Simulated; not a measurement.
# Al, 72 atoms: a single-point run with electron transmission on a GPU

Wanted: a converged self-consistent solution for Al in a cell of 72 atoms, followed by electron transmission; the run's time is noted too.

All numbers below are computed with a development build (DFT, PBE, norm-conserving potentials, task scf).

## (1) Starting point

It holds 72 Al; a = 5.728 Å, b = 5.728 Å, c = 38.025 Å, α = 90.00°, β = 90.00°, γ = 90.00°; 17.33 Å³ an atom; space group P4/nmm.

## (2) The calculation

File input.yaml:

```yaml
# tr-al72-nc (AI-written; times the stages of a typical run)
crystal:
  lattice:
    - [5.72756493, 0.00000000, 0.00000000]
    - [0.00000000, 5.72756493, 0.00000000]
    - [0.00000000, 0.00000000, 38.02500000]
  atoms:
    - { symbol: Al, position: [0.00000000, 0.00000000, 0.00000000] }
    - { symbol: Al, position: [0.00000000, 0.50000000, 0.00000000] }
    - { symbol: Al, position: [0.50000000, 0.00000000, 0.00000000] }
    - { symbol: Al, position: [0.50000000, 0.50000000, 0.00000000] }
    - { symbol: Al, position: [0.25000000, 0.25000000, 0.05325444] }
    - { symbol: Al, position: [0.25000000, 0.75000000, 0.05325444] }
    - { symbol: Al, position: [0.75000000, 0.25000000, 0.05325444] }
    - { symbol: Al, position: [0.75000000, 0.75000000, 0.05325444] }
    - { symbol: Al, position: [0.00000000, 0.00000000, 0.10650888] }
    - { symbol: Al, position: [0.00000000, 0.50000000, 0.10650888] }
    - { symbol: Al, position: [0.50000000, 0.00000000, 0.10650888] }
    - { symbol: Al, position: [0.50000000, 0.50000000, 0.10650888] }
    - { symbol: Al, position: [0.25000000, 0.25000000, 0.15976331] }
    - { symbol: Al, position: [0.25000000, 0.75000000, 0.15976331] }
    - { symbol: Al, position: [0.75000000, 0.25000000, 0.15976331] }
    - { symbol: Al, position: [0.75000000, 0.75000000, 0.15976331] }
    - { symbol: Al, position: [0.00000000, 0.00000000, 0.21301775] }
    - { symbol: Al, position: [0.00000000, 0.50000000, 0.21301775] }
    - { symbol: Al, position: [0.50000000, 0.00000000, 0.21301775] }
    - { symbol: Al, position: [0.50000000, 0.50000000, 0.21301775] }
    - { symbol: Al, position: [0.25000000, 0.25000000, 0.26627219] }
    - { symbol: Al, position: [0.25000000, 0.75000000, 0.26627219] }
    - { symbol: Al, position: [0.75000000, 0.25000000, 0.26627219] }
    - { symbol: Al, position: [0.75000000, 0.75000000, 0.26627219] }
    - { symbol: Al, position: [0.00000000, 0.00000000, 0.31952663] }
    - { symbol: Al, position: [0.00000000, 0.50000000, 0.31952663] }
    - { symbol: Al, position: [0.50000000, 0.00000000, 0.31952663] }
    - { symbol: Al, position: [0.50000000, 0.50000000, 0.31952663] }
    - { symbol: Al, position: [0.25000000, 0.25000000, 0.37278107] }
    - { symbol: Al, position: [0.25000000, 0.75000000, 0.37278107] }
    - { symbol: Al, position: [0.75000000, 0.25000000, 0.37278107] }
    - { symbol: Al, position: [0.75000000, 0.75000000, 0.37278107] }
    - { symbol: Al, position: [0.00000000, 0.00000000, 0.42603550] }
    - { symbol: Al, position: [0.00000000, 0.50000000, 0.42603550] }
    - { symbol: Al, position: [0.50000000, 0.00000000, 0.42603550] }
    - { symbol: Al, position: [0.50000000, 0.50000000, 0.42603550] }
    - { symbol: Al, position: [0.25000000, 0.25000000, 0.52071006] }
    - { symbol: Al, position: [0.25000000, 0.75000000, 0.52071006] }
    - { symbol: Al, position: [0.75000000, 0.25000000, 0.52071006] }
    - { symbol: Al, position: [0.75000000, 0.75000000, 0.52071006] }
    - { symbol: Al, position: [0.00000000, 0.00000000, 0.57396450] }
    - { symbol: Al, position: [0.00000000, 0.50000000, 0.57396450] }
    - { symbol: Al, position: [0.50000000, 0.00000000, 0.57396450] }
    - { symbol: Al, position: [0.50000000, 0.50000000, 0.57396450] }
    - { symbol: Al, position: [0.25000000, 0.25000000, 0.62721893] }
    - { symbol: Al, position: [0.25000000, 0.75000000, 0.62721893] }
    - { symbol: Al, position: [0.75000000, 0.25000000, 0.62721893] }
    - { symbol: Al, position: [0.75000000, 0.75000000, 0.62721893] }
    - { symbol: Al, position: [0.00000000, 0.00000000, 0.68047337] }
    - { symbol: Al, position: [0.00000000, 0.50000000, 0.68047337] }
    - { symbol: Al, position: [0.50000000, 0.00000000, 0.68047337] }
    - { symbol: Al, position: [0.50000000, 0.50000000, 0.68047337] }
    - { symbol: Al, position: [0.25000000, 0.25000000, 0.73372781] }
    - { symbol: Al, position: [0.25000000, 0.75000000, 0.73372781] }
    - { symbol: Al, position: [0.75000000, 0.25000000, 0.73372781] }
    - { symbol: Al, position: [0.75000000, 0.75000000, 0.73372781] }
    - { symbol: Al, position: [0.00000000, 0.00000000, 0.78698225] }
    - { symbol: Al, position: [0.00000000, 0.50000000, 0.78698225] }
    - { symbol: Al, position: [0.50000000, 0.00000000, 0.78698225] }
    - { symbol: Al, position: [0.50000000, 0.50000000, 0.78698225] }
    - { symbol: Al, position: [0.25000000, 0.25000000, 0.84023669] }
    - { symbol: Al, position: [0.25000000, 0.75000000, 0.84023669] }
    - { symbol: Al, position: [0.75000000, 0.25000000, 0.84023669] }
    - { symbol: Al, position: [0.75000000, 0.75000000, 0.84023669] }
    - { symbol: Al, position: [0.00000000, 0.00000000, 0.89349112] }
    - { symbol: Al, position: [0.00000000, 0.50000000, 0.89349112] }
    - { symbol: Al, position: [0.50000000, 0.00000000, 0.89349112] }
    - { symbol: Al, position: [0.50000000, 0.50000000, 0.89349112] }
    - { symbol: Al, position: [0.25000000, 0.25000000, 0.94674556] }
    - { symbol: Al, position: [0.25000000, 0.75000000, 0.94674556] }
    - { symbol: Al, position: [0.75000000, 0.25000000, 0.94674556] }
    - { symbol: Al, position: [0.75000000, 0.75000000, 0.94674556] }
kpoints:
  mp_grid: { grid: [6, 6, 1] }
hamiltonian:
  xc: pbe
  pseudopotentials: { kind: nc, accuracy: standard }
scf:
  occupations: { method: fermi_dirac, width: 0.1 eV }
output:
  transmission: { kmesh: [6, 6] }
```

Launch:

```
> dft run input.yaml --threads 11 --backend cuda --devices 0, --events-out ev
```

The file ev holds the program's event stream: a line an event, wall_s in seconds from launch. This is an excerpt: events on set-up of hardware, phases and memory, routine notices, empty fields, the tables of k points, levels and occupations and some bookkeeping fields are left out, and numbers are rounded. The stream was stored slimmed: long arrays are kept only as their count, sum of squares and largest size, and of events that repeat many times not all were kept.

ev:

```text
{"event":"step_started","wall_s":0.034,"data":{"kind":"scf"}}
{"event":"scf_started","wall_s":0.262,"data":{"index":0,"role":"production"}}
{"event":"scf_iter","wall_s":2.233,"data":{"iter":1,"output_side_evaluated":false,"harris_foulkes_ev":-4541.478235,"e_count_term_ev":0.0,"delta":0.02292,"dr2_ev":83.403714,"dr2_onsite_gated":false,"dr2_pauli_tau_gated":false,"ethr_ev":0.0386,"mixer_reset":false}}
{"event":"scf_iter","wall_s":2.680,"data":{"iter":2,"output_side_evaluated":false,"harris_foulkes_ev":-4539.508295,"e_count_term_ev":0.0,"abs_delta_harris_foulkes_plus_count_term_ev":1.969941,"delta":0.01444,"dr2_ev":28.17721,"dr2_onsite_gated":false,"dr2_pauli_tau_gated":false,"band_drift_ev":0.10026,"ethr_ev":0.0386,"mixer_reset":false}}
{"event":"scf_iter","wall_s":4.956,"data":{"iter":3,"output_side_evaluated":false,"harris_foulkes_ev":-4538.165423,"e_count_term_ev":0.0,"abs_delta_harris_foulkes_plus_count_term_ev":1.342871,"delta":0.001777,"dr2_ev":0.121441,"dr2_onsite_gated":false,"dr2_pauli_tau_gated":false,"band_drift_ev":0.117864,"ethr_ev":4.335e-05,"mixer_reset":false,"period2_ratio":1.88824}}
{"event":"scf_iter","wall_s":5.587,"data":{"iter":4,"output_side_evaluated":false,"harris_foulkes_ev":-4538.157833,"e_count_term_ev":0.0,"abs_delta_harris_foulkes_plus_count_term_ev":0.007591,"delta":0.0003526,"dr2_ev":0.0382,"dr2_onsite_gated":false,"dr2_pauli_tau_gated":false,"band_drift_ev":0.009341,"ethr_ev":4.335e-05,"mixer_reset":false,"period2_ratio":1.03861}}
{"event":"scf_iter","wall_s":5.977,"data":{"iter":5,"output_side_evaluated":false,"harris_foulkes_ev":-4538.156879,"e_count_term_ev":0.0,"abs_delta_harris_foulkes_plus_count_term_ev":0.0009541,"delta":0.0001727,"dr2_ev":0.007265,"dr2_onsite_gated":false,"dr2_pauli_tau_gated":false,"band_drift_ev":0.002779,"ethr_ev":1.769e-05,"mixer_reset":false,"period2_ratio":1.129271}}
{"event":"scf_iter","wall_s":6.436,"data":{"iter":6,"output_side_evaluated":false,"harris_foulkes_ev":-4538.156746,"e_count_term_ev":0.0,"abs_delta_harris_foulkes_plus_count_term_ev":0.0001331,"delta":4.711e-05,"dr2_ev":0.0001453,"dr2_onsite_gated":false,"dr2_pauli_tau_gated":false,"band_drift_ev":0.002762,"ethr_ev":3.364e-06,"mixer_reset":false,"period2_ratio":1.561295}}
{"event":"scf_iter","wall_s":7.209,"data":{"iter":7,"output_side_evaluated":false,"harris_foulkes_ev":-4538.156798,"e_count_term_ev":0.0,"abs_delta_harris_foulkes_plus_count_term_ev":5.252e-05,"delta":1.946e-05,"dr2_ev":4.165e-05,"dr2_onsite_gated":false,"dr2_pauli_tau_gated":false,"band_drift_ev":0.000268,"ethr_ev":6.726e-08,"mixer_reset":false,"period2_ratio":0.865259}}
{"event":"scf_iter","wall_s":7.650,"data":{"iter":8,"output_side_evaluated":false,"harris_foulkes_ev":-4538.156795,"e_count_term_ev":0.0,"abs_delta_harris_foulkes_plus_count_term_ev":3.477e-06,"delta":2.742e-06,"dr2_ev":2.237e-07,"dr2_onsite_gated":false,"dr2_pauli_tau_gated":false,"band_drift_ev":0.0001716,"ethr_ev":1.928e-08,"mixer_reset":false,"period2_ratio":1.114892}}
{"event":"scf_iter","wall_s":15.627,"data":{"iter":9,"free_energy_ev":-4538.156795,"output_side_evaluated":true,"harris_foulkes_ev":-4538.156795,"e_count_term_ev":0.0,"abs_delta_harris_foulkes_plus_count_term_ev":9.68e-08,"delta":8.256e-07,"dr2_ev":7.107e-08,"dr2_onsite_gated":false,"dr2_pauli_tau_gated":false,"band_drift_ev":2.097e-05,"ethr_ev":1.035e-10,"mixer_reset":false}}
{"event":"scf_done","wall_s":15.627,"data":{"n_iterations":9,"n_hpsi":59956,"n_hpsi_bands":13324,"free_energy_ev":-4538.156795,"lagrangian_ev":-4538.156795,"components":{"e_band":657.936946,"e_kinetic":1648.7882,"e_local":-959.291822,"e_nonlocal":737.832176,"e_hartree":668.719907,"e_xc":-2108.162772,"e_vxc":-2106.830034,"e_exx":0.0,"e_hubbard":0.0,"e_vhub":0.0,"e_paw":0.0,"e_vpaw":0.0,"e_vtau":0.0,"e_constraint_dc":0.0,"e_ewald":-4525.043846,"e_disp":0.0,"e_smearing":-0.998638,"e_veff_alias":-3.638e-12,"e_penalty":0.0},"n_electrons":216.0,"fermi_energy_ev":7.361715,"magnetization_mub":0.0,"absolute_magnetization_mub":0.0,"missing_band_search":"by_band_table","post_processed":false,"stopped_at_budget":false,"ns_held":false,"mixing_algorithm":"MSR1","dielectric_reading":{"verdict":"not_negative","readings":[{"re":1.018722,"abs_im":0.0,"n_memories":4},{"re":0.994606,"abs_im":0.0,"n_memories":5},{"re":1.024711,"abs_im":0.0,"n_memories":6},{"re":0.919645,"abs_im":0.0,"n_memories":7}],"read_at":"this_close"}}}
{"event":"transmission/step","wall_s":16.837,"data":{"before":0,"done":0,"total":540}}
{"event":"transmission/step","wall_s":222.645,"data":{"before":540,"done":540,"total":540}}
{"event":"finished","wall_s":222.690,"data":{"n_iterations":9,"converged":true,"free_energy_ev":-4538.156795,"memory":{"peak_rss_gib":2.440063}}}
{"event":"device_alloc_peak","wall_s":222.710,"data":{"alloc_peak_gib":[24.183141]}}
{"event":"step_finished","wall_s":222.710,"data":{"kind":"scf"}}
```

Run time: 3.7 min. Hardware: 1 × NVIDIA GB300 with 11 threads of Arm Neoverse V2 (Grace), host not shared; peak host memory 2.4 GiB. Peak allocation on the GPU: 24 GiB.

## (3) Derived from the events

Residual in the first SCF:

pass, log10 dr2 and a bar:
```
        1        1.9 ##############################
        2        1.4 ############################
        3       -0.9 #####################
        4       -1.4 ###################
        5       -2.1 #################
        6       -3.8 ###########
        7       -4.4 #########
        8       -6.7 ##
        9       -7.1
```

The clock, by part of the run:

```tsv
stage	seconds	share (%)
start-up	0.26	0
first SCF	15	7
all after it	210	93
```

## (4) What came out

| quantity | value |
| --- | --- |
| time per pass of the first SCF | 1.7 s |
| free energy | -4538.1568 eV (-63.0300 eV/atom) |
| electrons solved for | 216 |
| SCF passes in all | 9 |
| wall time | 3.7 min (1 × NVIDIA GB300 with 11 threads of Arm Neoverse V2 (Grace), host not shared) |

**Reading.** The largest share of the engine's clock (93 %) was the work after the first SCF (electron transmission).
